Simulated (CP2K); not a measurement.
**SiHSClF (SMILES F[SiH]([S])Cl) at UHF/DZVP-MOLOPT-SCAN-GTH (core potential, admm exchange DEFAULT, admm type ADMMQ, electric field (0, 0, -0.01) a.u., ngrids 4)**

Aim: the energy change on altering one bond length of SiHSClF at UHF/DZVP-MOLOPT-SCAN-GTH (core potential, admm exchange DEFAULT, admm type ADMMQ, electric field (0, 0, -0.01) a.u., ngrids 4), from 2 runs. 

The calculation is run with CP2K 2026.2.

2 further runs of the same task are left out: 2 that didn't finish.

## Step 1: The molecule

SiHSClF: 5 atoms, total charge 0, spin state doublet. SMILES: `F[SiH]([S])Cl`. Geometry: relaxed at PBE0-D4/def2-TZVP.

Bond lengths: F1–Si2 1.586 Å, Si2–S3 2.101 Å, Si2–Cl4 2.036 Å, Si2–H5 1.473 Å. Angles: F1–Si2–S3 112.6°, F1–Si2–Cl4 108.5°, S3–Si2–Cl4 104.7°, F1–Si2–H5 106.8°, S3–Si2–H5 113.2°, Cl4–Si2–H5 111.1°.

## Step 2: Energy and gradient at UHF/DZVP-MOLOPT-SCAN-GTH (core potential, admm exchange DEFAULT, admm type ADMMQ, electric field (0, 0, -0.01) a.u., ngrids 4)

The input, molecule.xyz:

```xyz
5

F      0.063800    -0.754400     1.465300
Si     0.139200    -0.051800     0.044900
S     -0.590500     1.918200     0.079800
Cl    -1.102000    -1.040800    -1.230100
H      1.539400    -0.144800    -0.401400
```

The input, mol.inp:

```
&global
  project mol
  run_type ENERGY_FORCE
  print_level MEDIUM
&end global

&force_eval
  method Quickstep
  &dft
    basis_set_file_name BASIS_MOLOPT_UZH
    basis_set_file_name BASIS_ADMM_UZH
    potential_file_name POTENTIAL_UZH
    multiplicity 2
    spin_polarized T
    ! Quickstep
    &qs
      method GPW
      eps_default 1.0E-10
    &end qs
    &mgrid
      cutoff 350
      rel_cutoff 60
      ngrids 4
    &end mgrid
    &poisson
      periodic NONE
      poisson_solver WAVELET
    &end poisson
    ! self-consistent field
    &scf
      scf_guess ATOMIC
      eps_scf 5.0E-07
      max_scf 50
      &ot
        minimizer DIIS
        preconditioner FULL_SINGLE_INVERSE
      &end ot
      &outer_scf
        eps_scf 5.0E-07
        max_scf 8
      &end outer_scf
    &end scf
    ! functional
    &xc
      &xc_functional NONE
      &end xc_functional
      ! exact exchange
      &hf
        fraction 1
        &screening
          eps_schwarz 1.0E-09
        &end screening
        &memory
          max_memory 1050
        &end memory
      &end hf
    &end xc
    &auxiliary_density_matrix_method
      admm_type ADMMQ
      exch_correction_func DEFAULT
    &end auxiliary_density_matrix_method
    &external_potential
      function A*Z
      parameters A
      values 0.01
      units hartree*bohr^-1
    &end external_potential
    ! extra output
    &print
      &moments
        periodic F
        reference COM
        max_moment 1
      &end moments
      &mo_cubes
        nlumo 1
        nhomo -1
        write_cube F
      &end mo_cubes
      &hirshfeld OFF
      &end hirshfeld
    &end print
  &end dft
  &subsys
    &cell
      abc 10 10 10
      periodic NONE
    &end cell
    &topology
      coord_file_name molecule.xyz
      coord_file_format XYZ
      &center_coordinates
      &end center_coordinates
    &end topology
    &kind F
      basis_set ORB DZVP-MOLOPT-SCAN-GTH-q7
      basis_set AUX_FIT admm-dz-q7
      potential GTH-SCAN-q7
    &end kind
    &kind Si
      basis_set ORB DZVP-MOLOPT-SCAN-GTH-q4
      basis_set AUX_FIT admm-dz-q4
      potential GTH-SCAN-q4
    &end kind
    &kind S
      basis_set ORB DZVP-MOLOPT-SCAN-GTH-q6
      basis_set AUX_FIT admm-dz-q6
      potential GTH-SCAN-q6
    &end kind
    &kind Cl
      basis_set ORB DZVP-MOLOPT-SCAN-GTH-q7
      basis_set AUX_FIT admm-dz-q7
      potential GTH-SCAN-q7
    &end kind
    &kind H
      basis_set ORB DZVP-MOLOPT-SCAN-GTH-q1
      basis_set AUX_FIT admm-dz-q1
      potential GTH-SCAN-q1
    &end kind
  &end subsys
  &print
    &forces ON
    &end forces
  &end print
&end force_eval
```

On the command line:

```bash
$ OMP_NUM_THREADS=1 cp2k.psmp -i mol.inp > mol.out 2>&1
```

The program printed:

```text
CP2K| version string:                                       CP2K version 2026.2
[...]
 GLOBAL| Method name                                                        CP2K
[...]
 GLOBAL| Run type                                                   ENERGY_FORCE
[...]
 DFT| Spin unrestricted (spin-polarized) Kohn-Sham calculation               UKS
 DFT| Multiplicity                                                             2
[...]
 DFT| Charge                                                                   0
[...]
 QS| Method:                                                                 GPW
[...]
 QS| Density cutoff [a.u.]:                                                175.0
[...]
 QS| Relative density cutoff [a.u.]:                                        30.0
[...]
                             - Atoms:                                          5
[...]
                             - Spherical basis functions:                     57
[...]
 Number of electrons:                                                         13
[...]
     1 OT DIIS     0.80E-01    4.9     0.09289652       -50.8505439463 -5.09E+01
[...]
    48 OT DIIS     0.80E-01    4.0     0.00000045       -53.1518445211 -8.82E-09
  *** SCF run converged in    48 steps ***
[...]
  Overlap energy of the core charge distribution:               0.00000002402073
  Self energy of the core charge distribution:               -135.19809187024055
  Core Hamiltonian energy:                                     33.88336767589863
  Hartree energy:                                              58.72117704807859
  Exchange-correlation energy:                                 -0.16510358761135
  Hartree-Fock Exchange energy:                               -10.38734247211253
  Total energy:                                               -53.15184452112309
[...]
  Dipole moment [Debye]
    X=  0.1100208E+01 Y=  0.5301908E+00 Z= -0.1487221E+01  Total=      1.9244190
[...]
 HOMO - LUMO gap [eV] :    9.250728
 ENERGY| Total FORCE_EVAL ( QS ) energy [hartree]            -53.151844523057534
 FORCES| Atomic forces [hartree/bohr]
 FORCES|   Atom     x               y               z               |f|
 FORCES|      1 -1.44305907E-03  4.47769158E-03  7.86042671E-03   9.16070136E-03
 FORCES|      2  6.48939242E-03  8.22254651E-04 -3.18485821E-02   3.25133895E-02
 FORCES|      3  2.57083198E-03 -2.51377913E-03  4.50107917E-03   5.76090065E-03
 FORCES|      4  6.26579206E-03  2.58897849E-03  9.17946947E-03   1.14116440E-02
 FORCES|      5 -1.51169844E-02  1.17157985E-03  8.28075479E-03   1.72761892E-02
 FORCES| Sum    -1.23402696E-03  6.54672543E-03 -2.02685196E-03
 FORCES| Total atomic force                                       6.96351673E-03
[...]
```

Wall time 6.5 min (1 thread of Arm Neoverse V1, shared host); peak memory 1.1 GiB.

## Step 3: The distorted shape

The input, molecule.xyz:

```xyz
5

F     -0.009163    -0.557418     1.468790
Si     0.066237     0.145182     0.048390
S     -0.590500     1.918200     0.079800
Cl    -1.174963    -0.843818    -1.226610
H      1.466437     0.052182    -0.397910
```

The input, run.inp:

```
&GLOBAL
  PROJECT run
  RUN_TYPE ENERGY_FORCE
  PRINT_LEVEL MEDIUM
&END GLOBAL

&FORCE_EVAL
  METHOD QUICKSTEP
  &DFT
    BASIS_SET_FILE_NAME BASIS_MOLOPT_UZH
    BASIS_SET_FILE_NAME BASIS_ADMM_UZH
    POTENTIAL_FILE_NAME POTENTIAL_UZH
    MULTIPLICITY 2
    UKS T
    &QS
      METHOD GPW
      EPS_DEFAULT 1.0E-10
    &END QS
    &MGRID
      CUTOFF 350
      REL_CUTOFF 60
      NGRIDS 4
    &END MGRID
    &POISSON
      PERIODIC NONE
      POISSON_SOLVER WAVELET
    &END POISSON
    &SCF
      SCF_GUESS ATOMIC
      EPS_SCF 5.0E-07
      MAX_SCF 50
      &OT
        MINIMIZER DIIS
        PRECONDITIONER FULL_SINGLE_INVERSE
      &END OT
      &OUTER_SCF
        EPS_SCF 5.0E-07
        MAX_SCF 8
      &END OUTER_SCF
    &END SCF
    &XC
      &XC_FUNCTIONAL NONE
      &END XC_FUNCTIONAL
      &HF
        FRACTION 1
        &SCREENING
          EPS_SCHWARZ 1.0E-09
        &END SCREENING
        &MEMORY
          MAX_MEMORY 1050
        &END MEMORY
      &END HF
    &END XC
    &AUXILIARY_DENSITY_MATRIX_METHOD
      ADMM_TYPE ADMMQ
      EXCH_CORRECTION_FUNC DEFAULT
    &END AUXILIARY_DENSITY_MATRIX_METHOD
    &EXTERNAL_POTENTIAL
      FUNCTION A*Z
      PARAMETERS A
      VALUES 0.01
      UNITS hartree*bohr^-1
    &END EXTERNAL_POTENTIAL
    &PRINT
      &MOMENTS
        PERIODIC F
        REFERENCE COM
        MAX_MOMENT 1
      &END MOMENTS
      &MO_CUBES
        NLUMO 1
        NHOMO -1
        WRITE_CUBE F
      &END MO_CUBES
      &HIRSHFELD OFF
      &END HIRSHFELD
    &END PRINT
  &END DFT
  &SUBSYS
    &CELL
      ABC 9.8 9.8 9.8
      PERIODIC NONE
    &END CELL
    &TOPOLOGY
      COORD_FILE_NAME molecule.xyz
      COORD_FILE_FORMAT XYZ
      &CENTER_COORDINATES
      &END CENTER_COORDINATES
    &END TOPOLOGY
    &KIND F
      BASIS_SET ORB DZVP-MOLOPT-SCAN-GTH-q7
      BASIS_SET AUX_FIT admm-dz-q7
      POTENTIAL GTH-SCAN-q7
    &END KIND
    &KIND Si
      BASIS_SET ORB DZVP-MOLOPT-SCAN-GTH-q4
      BASIS_SET AUX_FIT admm-dz-q4
      POTENTIAL GTH-SCAN-q4
    &END KIND
    &KIND S
      BASIS_SET ORB DZVP-MOLOPT-SCAN-GTH-q6
      BASIS_SET AUX_FIT admm-dz-q6
      POTENTIAL GTH-SCAN-q6
    &END KIND
    &KIND Cl
      BASIS_SET ORB DZVP-MOLOPT-SCAN-GTH-q7
      BASIS_SET AUX_FIT admm-dz-q7
      POTENTIAL GTH-SCAN-q7
    &END KIND
    &KIND H
      BASIS_SET ORB DZVP-MOLOPT-SCAN-GTH-q1
      BASIS_SET AUX_FIT admm-dz-q1
      POTENTIAL GTH-SCAN-q1
    &END KIND
  &END SUBSYS
  &PRINT
    &FORCES ON
    &END FORCES
  &END PRINT
&END FORCE_EVAL
```

On the command line:

```bash
$ OMP_NUM_THREADS=1 cp2k.psmp -i run.inp -o run.out
```

The program printed:

```text
CP2K| version string:                                       CP2K version 2026.2
[...]
 GLOBAL| Method name                                                        CP2K
[...]
 GLOBAL| Run type                                                   ENERGY_FORCE
[...]
 DFT| Spin unrestricted (spin-polarized) Kohn-Sham calculation               UKS
 DFT| Multiplicity                                                             2
[...]
 DFT| Charge                                                                   0
[...]
 QS| Method:                                                                 GPW
[...]
 QS| Density cutoff [a.u.]:                                                175.0
[...]
 QS| Relative density cutoff [a.u.]:                                        30.0
[...]
                             - Atoms:                                          5
[...]
                             - Spherical basis functions:                     57
[...]
 Number of electrons:                                                         13
[...]
     1 OT DIIS     0.80E-01    4.9     0.09058134       -50.7626241343 -5.08E+01
[...]
    29 OT DIIS     0.80E-01    4.0     0.00000032       -53.1332552737 -9.91E-10
  *** SCF run converged in    29 steps ***
[...]
  Overlap energy of the core charge distribution:               0.00000004582376
  Self energy of the core charge distribution:               -135.19809187024055
  Core Hamiltonian energy:                                     34.13094117919761
  Hartree energy:                                              58.55758419325039
  Exchange-correlation energy:                                 -0.16315394363039
  Hartree-Fock Exchange energy:                               -10.45481449740662
  Total energy:                                               -53.13325527365950
[...]
  Dipole moment [Debye]
    X=  0.8843605E+00 Y=  0.1147152E+01 Z= -0.1453860E+01  Total=      2.0522569
[...]
 HOMO - LUMO gap [eV] :    9.047286
 ENERGY| Total FORCE_EVAL ( QS ) energy [hartree]            -53.133255273826720
 FORCES| Atomic forces [hartree/bohr]
 FORCES|   Atom     x               y               z               |f|
 FORCES|      1  2.42845127E-03 -5.89758986E-03  1.23187795E-02   1.38719598E-02
 FORCES|      2  4.59914877E-02 -9.43564367E-02 -3.29747013E-02   1.10025838E-01
 FORCES|      3 -3.75393591E-02  1.05626649E-01  4.67204567E-03   1.12196348E-01
 FORCES|      4  4.22620972E-03 -1.08362933E-03  6.65873810E-03   7.96077221E-03
 FORCES|      5 -1.38695184E-02 -2.05191589E-03  8.44557670E-03   1.63677019E-02
 FORCES| Sum     1.23727125E-03  2.23707722E-03 -8.79561316E-04
 FORCES| Total atomic force                                       2.70351303E-03
[...]
```

It took 5.3 min on 1 thread of Arm Neoverse V1, shared host; peak memory 1.1 GiB.

## Step 4: Outcome

At UHF/DZVP-MOLOPT-SCAN-GTH (core potential, admm exchange DEFAULT, admm type ADMMQ, electric field (0, 0, -0.01) a.u., ngrids 4):

```
                                                          quantity         value
                                         first shape: total energy  -53.15184 Eh
                                        first shape: dipole moment        1.92 D
                                                 first shape: ⟨S²⟩         0.758
                             first shape: largest force on an atom    1.672 eV/Å
                                     distorted shape: total energy  -53.13326 Eh
                                    distorted shape: dipole moment        2.05 D
                                             distorted shape: ⟨S²⟩         0.758
                         distorted shape: largest force on an atom    5.769 eV/Å
energy change with the Si2–S3 bond shortened from 2.101 to 1.891 Å      0.506 eV
```

In words: With the Si2–S3 bond shortened from 2.101 to 1.891 Å the energy rises by 0.51 eV (48.8 kJ/mol). The first shape isn't relaxed at this level, so the change isn't measured from a minimum. The largest force (first shape) is 1.67 eV/Å: the shape isn't a stationary point for this species at this level.
